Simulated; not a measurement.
**AcS (zincblende): response to moved atoms and strain**

How does AcS (zincblende) push back when it is distorted? Each run changes the relaxed cell in one way. The cell was built by placing the elements on the sites of a structure type; the runs don't test whether it is the stable form.

Computed with an electronic-structure code (DFT PBE, scalar-relativistic, plane waves, PAW, unless a step's input says otherwise).

5 further runs of the same task are left out: 2 that didn't finish, 3 set aside as unsound or not needed.

### 1 Starting point

It takes space group F-43m (No. 216, cubic). Conventional cell: a = 6.766 Å, b = 6.766 Å, c = 6.766 Å, α = 90.00°, β = 90.00°, γ = 90.00°. Ac (site symmetry -43m) is surrounded by 4 S at 2.93 Å. Around S (site symmetry -43m) lie 4 Ac at 2.93 Å.

Coordinates:

```xyz
2
Lattice="0.0000 3.3832 3.3832 3.3832 0.0000 3.3832 3.3832 3.3832 0.0000" Properties=species:S:1:pos:R:3 pbc="T T T"
Ac    0.0000    0.0000    0.0000
S     1.6916    1.6916    1.6916
```

An earlier run at PBE left this cell at 38.726 Å³/atom and 0.00 GPa (10×10×10 mesh).

The changes: atom 2 (S) moved 0.12 Å along z; atom 2 (S) moved 0.05 Å along x; strain e2 = +0.03, atoms carried along; strain e5 = +0.01, atoms carried along; all atoms moved at random (σ = 0.1 Å), cell strained at random (1 %); all atoms moved at random (σ = 0.06 Å), cell strained at random (1 %).

### 2 Atom 2 (S) moved 0.12 Å along z

Contents of input.yaml:

```yaml
crystal:
  lattice:
    - [0.0, 3.3832390213, 3.3832390213]
    - [3.3832390213, 0.0, 3.3832390213]
    - [3.3832390213, 3.3832390213, 0.0]
  atoms:
    - { symbol: Ac, position: [0.0, 0.0, 0.0] }
    - { symbol: S, position: [0.2677344845, 0.2677344845, 0.2322655155] }
basis:
  ecutwfc: 600
  ecutrho_ratio: 5
kpoints:
  mp_grid: { grid: [10, 10, 10] }
hamiltonian:
  xc: pbe
scf:
  occupations: { method: gaussian, width: 0.05 }
output:
  forces: true
  stress: true
  eigenvalues: true
  write_density: true
  write_potential: true
  elf: true
  volumetric_format: npy
```

On the command line:

```bash
> dft run input.yaml --threads 2 --pin off --max-ram 3072MiB --backend cpu --events-out ev --progress --plain --runs-dir out
```

The program printed:

```text
Warning: RAYON_NUM_THREADS=2 ignored (pool sized by the plan → 2); use --threads N
Engine: dft, aarch64-unknown-linux-gnu
Pseudopotentials: kind: paw
Pseudopotential: Ac, paw, valence charge 21, recommended cutoff 590 eV (normal), Ac.paw
Pseudopotential: S, paw, valence charge 6, recommended cutoff 420 eV (normal), S.paw
Functional definition: PBE
  parameter kappa = 0.804
  parameter beta = 0.06672455060314922
  exchange = pbe_x(kappa = kappa, mu = beta*pi^2/3)
  correlation = pbe_c(beta = beta)
Crystal: 2 atoms, lattice volume = 77.451 Å³
Basis set: ecut = 600 eV, 2637 PW (Γ), exchange–correlation on 90×90×90 points (8 copies of the dense FFT grid, shifted against one another)
Bands: 18, of which v1, the nominal top of the filled ones, is band 14 counted from 1 (13 counted from 0)
Symmetry: 4 space group operations
Space group: Imm2 (ITA 44), of the structure as read, at distance tolerance 4.3e-5 Å
k-points: 171 of 1000 (time reversal used)
Non-local potential: Ac, projectors of the file, l = 0: 3, l = 1: 3, l = 2: 3, l = 3: 3
Non-local potential: S, projectors of the file, l = 0: 2, l = 1: 2, l = 2: 2
PAW form: soft (Blöchl's): semilocal exchange-correlation on the pseudo side does not see the compensation charge
PAW one-centre angular grid: Ac, 590 points (default); XC on 64 Gauss nodes
PAW one-centre angular grid: S, 110 points (default); XC on 64 Gauss nodes
Initial density: superposition of atomic densities (chi_scale 0.1, normalization cell, long waves kept (reshape's long-wave potential 0.00 eV rms))
Initial wavefunctions: pseudopotential atomic-orbital guess
Functional: x = pbe(κ = 0.804, μ = 0.2195149727645171), c = pbe(β = 0.06672455060314922)
SCF iter   1: F=—  HF=-16939.920818 eV  |F-HF|=—  |Δ(HF+E_count)|=         —  Δρ=2.30e-2  dr2=6.63e-1  ethr=3.10e-3  ⟨swp⟩=10.9  Hψ=23852  notcnv=0
preconditioner: auto → Kerker (q_TF=auto, 2.289 Å⁻¹)  [metal: Δε(μ)=0.004 eV  Ē_g=5.372 eV  σ=0.050 eV  W_gap=0.05  n_scr=14 (ndim 8)  ℏωp=11.2 eV  f_vac=0.000  D(μ)=3.03/eV (n_scr^D=26)]
SCF iter   2: F=—  HF=-16939.801638 eV  |F-HF|=—  |Δ(HF+E_count)|=   1.19e-1  Δρ=1.44e-2  dr2=3.00e-1  ethr=2.46e-3  ⟨swp⟩=3.1  Hψ=5755  notcnv=0  defer=38
SCF iter   3: F=—  HF=-16939.716294 eV  |F-HF|=—  |Δ(HF+E_count)|=   8.53e-2  Δρ=3.24e-3  dr2=2.07e-2  ethr=1.11e-3  ⟨swp⟩=3.9  Hψ=6067  notcnv=0  defer=38
SCF iter   4: F=—  HF=-16939.717368 eV  |F-HF|=—  |Δ(HF+E_count)|=   1.07e-3  Δρ=1.31e-3  dr2=2.89e-3  ethr=7.66e-5  ⟨swp⟩=2.6  Hψ=4974  notcnv=0  defer=38
SCF iter   5: F=—  HF=-16939.719594 eV  |F-HF|=—  |Δ(HF+E_count)|=   2.23e-3  Δρ=4.18e-4  dr2=2.60e-4  ethr=1.07e-5  ⟨swp⟩=2.0  Hψ=4005  notcnv=0  defer=38
SCF iter   6: F=—  HF=-16939.720018 eV  |F-HF|=—  |Δ(HF+E_count)|=   4.24e-4  Δρ=1.30e-4  dr2=2.02e-5  ethr=9.62e-7  ⟨swp⟩=2.1  Hψ=3801  notcnv=0  defer=38
SCF iter   7: F=—  HF=-16939.720129 eV  |F-HF|=—  |Δ(HF+E_count)|=   1.12e-4  Δρ=4.64e-5  dr2=3.19e-6  ethr=7.47e-8  ⟨swp⟩=2.0  Hψ=3743  notcnv=0  defer=38
SCF iter   8: F=—  HF=-16939.720131 eV  |F-HF|=—  |Δ(HF+E_count)|=   1.55e-6  Δρ=1.40e-5  dr2=2.07e-7  ethr=1.18e-8  ⟨swp⟩=2.5  Hψ=4171  notcnv=0  defer=38
SCF iter   9: F=-16939.720131 eV  HF=-16939.720131 eV  |F-HF|=2.79e-8  |Δ(HF+E_count)|=   3.10e-7  Δρ=4.56e-6  dr2=1.48e-8  ethr=3.70e-10  ⟨swp⟩=15.6  Hψ=28767  notcnv=0
SCF 1 converged in 9 iterations: F = -16939.720131 eV  dr2 = 1.48e-8
SCF converged after 9 iterations
Free energy (F): -16939.720131 eV
Harris-Foulkes:  -16939.720131 eV  (|F-HF|=2.79e-8)
Internal energy: -16939.716299 eV  (E = F + TS)
E sigma→0 (E₀):  -16939.718215 eV
Entropy (-TS):   -0.003832 eV (-1.916 meV/atom)
Fermi energy:    9.207788 eV
--- Per-component energies (eV) ---
  E_band       = -725.937852
  E_kinetic    = 503.236244
  E_local      = -4052.140190  (includes V_loc(G=0)·N_el)
  E_nonlocal   = 659.074813
  E_hartree    = 1457.852297
  E_xc         = -715.081108
  E_vxc        = -309.916344  (∫ρ·V_xc dr)
  E_paw        = -12251.293107  (= ΣΔE_a)
  E_vpaw       = -441.899440  (= ΣTr[D̂ρ^β])
  E_aug_tail   = 0.000676  (compensation charges beyond the density's cutoff)
  E_ewald      = -2541.365923
  E_smearing   = -0.003832  (= −TS)
  E_closure    = -0.000000  (closes the sum)
  Σ components = -16939.720131   (vs F -16939.720131, Δ=0.00e0)
--- Forces (eV/Å), atoms counted from 1 ---
  atom   1  Ac     0.00000000     0.00000000     0.46496811
  atom   2  S     -0.00000000     0.00000000    -0.46490200
  max |Σ_I F_I| component: 6.61e-5 eV/Å
--- Stress (GPa, compression-positive) ---
        0.271526      -1.680365      -0.000000
       -1.680365       0.271526       0.000000
       -0.000000       0.000000       0.177652
  P = ⅓ Tr σ = 0.2402 GPa (2.402 kbar)
--- Band table (eV; the first three rows and the last of 171) ---
  k-point 0: bands = ["-66.1968", "-66.1944", "-66.1867", "-66.1776", "-66.1739", "-26.9788", "-6.7042", "-6.6742", "-6.6380", "-4.5113", "4.6691", "4.6873", "4.7461", "7.9769", "10.8236", "10.8397", "11.9329", "12.1166"]
  k-point 1: bands = ["-66.1968", "-66.1944", "-66.1867", "-66.1776", "-66.1739", "-26.9779", "-6.7438", "-6.7098", "-6.6578", "-4.4196", "4.6641", "4.7081", "4.7472", "8.2432", "10.6905", "10.7110", "11.8970", "12.3299"]
  k-point 2: bands = ["-66.1968", "-66.1944", "-66.1867", "-66.1776", "-66.1739", "-26.9754", "-6.9340", "-6.7243", "-6.6736", "-4.2107", "4.6198", "4.8044", "4.8091", "8.8761", "10.5078", "10.5729", "11.7854", "12.8001"]
  k-point 170: bands = ["-66.1968", "-66.1944", "-66.1866", "-66.1776", "-66.1739", "-26.9651", "-7.4696", "-6.8440", "-6.7776", "-3.4611", "4.1599", "5.6667", "5.6903", "8.9251", "10.1223", "11.9505", "11.9981", "12.3984"]
```

Wall time 26 s (2 threads of Arm Neoverse V1, shared host); peak memory 0.71 GiB.

This gives: volume 38.726 Å³/atom, pressure 0.24 GPa, no gap.

Forces on the atoms, as numbers:

| atom | x (eV/Å) | y (eV/Å) | z (eV/Å) |
| --- | --- | --- | --- |
| Ac1 | 0.000 | 0.000 | 0.465 |
| S2 | 0.000 | 0.000 | -0.465 |

The maps below are laid out on this run's own conventional cell (a, b, c = 4.785, 4.785, 6.766 Å).

Density in a lattice plane of the grid's cell (edges 4.78 and 6.77 Å, at 0.000 of the third edge), which holds Ac and S.

Values in e/Å³, 12 rows by 8 columns:
```
 5.87  1.81  0.31  0.20  0.26  0.21  0.30  1.80
 0.59  0.35  0.26  0.71  1.03  0.71  0.26  0.34
 0.06  0.08  0.30  1.12  0.19  1.12  0.30  0.08
 0.02  0.04  0.21  0.93  0.98  0.93  0.22  0.04
 0.01  0.02  0.09  0.31  0.53  0.31  0.09  0.02
 0.01  0.01  0.03  0.08  0.13  0.08  0.03  0.01
 0.01  0.01  0.02  0.04  0.04  0.04  0.02  0.01
 0.02  0.02  0.03  0.04  0.04  0.03  0.03  0.02
 0.06  0.05  0.04  0.04  0.04  0.04  0.04  0.05
 0.59  0.32  0.09  0.05  0.04  0.05  0.09  0.34
 5.88  1.84  0.26  0.06  0.04  0.06  0.27  1.86
44.72  5.64  0.25  0.16  0.00  0.16  0.25  5.65
```
Columns run along the first of these edges and rows up along the second, over one cell in 8 and 12 even steps from the bottom left corner. Atoms in the plane (fractional): Ac at (0.00, 0.00), S at (0.50, 0.73).

ELF in the same plane.

Ten even steps from '0' (0.01) to '9' (0.86):
```
0267412565214762
6775236898632577
8752279999972257
3212699868996212
0004899303998400
0015899303998510
0015899989998510
0013689999986310
0001367888763100
0000124454421000
0000011222110000
0000112222211000
0000134555431000
0000246888642000
0000137898731000
3321125898521123
8875213575312578
6787521343125787
0268621121126862
0057621222126750
```
Columns run along the first of these edges and rows up along the second, over one cell in 16 and 20 even steps from the bottom left corner. Atoms in the plane (fractional): Ac at (0.00, 0.00), S at (0.50, 0.73).

Both are smooth fields of the valence electrons: close to the nuclei they are not physical.

Outside the cores ELF peaks at 0.87 in the shell around S, 0.8 Å from S; 0.83 between the atoms, 2.9 Å from Ac.

### 3 Atom 2 (S) moved 0.05 Å along x

Edit input.yaml of step 2 so:

```diff
@@ -7,3 +7,3 @@
     - { symbol: Ac, position: [0.0, 0.0, 0.0] }
-    - { symbol: S, position: [0.2677344845, 0.2677344845, 0.2322655155] }
+    - { symbol: S, position: [0.2426106315, 0.2573893685, 0.2573893685] }
 basis:
@@ -21,5 +21 @@
   eigenvalues: true
-  write_density: true
-  write_potential: true
-  elf: true
-  volumetric_format: npy
```

On the command line:

```bash
> dft run input.yaml --threads 2 --pin off --max-ram 3072MiB --backend cpu --events-out ev --progress --plain --runs-dir out
```

The program printed, shortened:

```text
Warning: RAYON_NUM_THREADS=2 ignored (pool sized by the plan → 2); use --threads N
[...]
[... 4 set-up lines as earlier in the session ...]
[...]
Crystal: 2 atoms, lattice volume = 77.451 Å³
Basis set: ecut = 600 eV, 2637 PW (Γ), exchange–correlation on 90×90×90 points (8 copies of the dense FFT grid, shifted against one another)
Bands: 18, of which v1, the nominal top of the filled ones, is band 14 counted from 1 (13 counted from 0)
[... 2 set-up lines as earlier in the session ...]
k-points: 171 of 1000 (time reversal used)
[...]
SCF iter   1: F=—  HF=-16939.938942 eV  |F-HF|=—  |Δ(HF+E_count)|=         —  Δρ=2.29e-2  dr2=6.53e-1  ethr=3.10e-3  ⟨swp⟩=10.8  Hψ=23636  notcnv=0
[...]
SCF iter   9: F=-16939.743188 eV  HF=-16939.743188 eV  |F-HF|=2.14e-8  |Δ(HF+E_count)|=   3.29e-7  Δρ=3.55e-6  dr2=9.39e-9  ethr=3.70e-10  ⟨swp⟩=10.5  Hψ=19940  notcnv=0
[...]
SCF converged after 9 iterations
Free energy (F): -16939.743188 eV
[...]
E sigma→0 (E₀):  -16939.741508 eV
Entropy (-TS):   -0.003358 eV (-1.679 meV/atom)
Fermi energy:    9.214193 eV
[...]
--- Forces (eV/Å), atoms counted from 1 ---
  atom   1  Ac     0.19174873    -0.00000000     0.00000000
  atom   2  S     -0.19170168     0.00000000    -0.00000000
[...]
--- Stress (GPa, compression-positive) ---
        0.058174       0.000000      -0.000000
        0.000000       0.040143      -0.702551
       -0.000000      -0.702551       0.040143
  P = ⅓ Tr σ = 0.0462 GPa (0.462 kbar)
--- Band table (eV; the first three rows and the last of 171) ---
  k-point 0: bands = ["-66.1994", "-66.1991", "-66.1869", "-66.1839", "-66.1816", "-26.9800", "-6.6799", "-6.6665", "-6.6528", "-4.5178", "4.6796", "4.6921", "4.7124", "7.9844", "10.8315", "10.8345", "12.0351", "12.1046"]
[...]
```

Run time: 19 s. Hardware: 2 threads of Arm Neoverse V1, shared host; peak memory 0.71 GiB.

This gives: volume 38.726 Å³/atom, pressure 0.05 GPa, no gap.

Forces on the atoms, as numbers:

```
atom  x (eV/Å)  y (eV/Å)  z (eV/Å)
 Ac1     0.192     0.000     0.000
  S2    -0.192     0.000     0.000
```

(Part 1 of 2 ends here.)
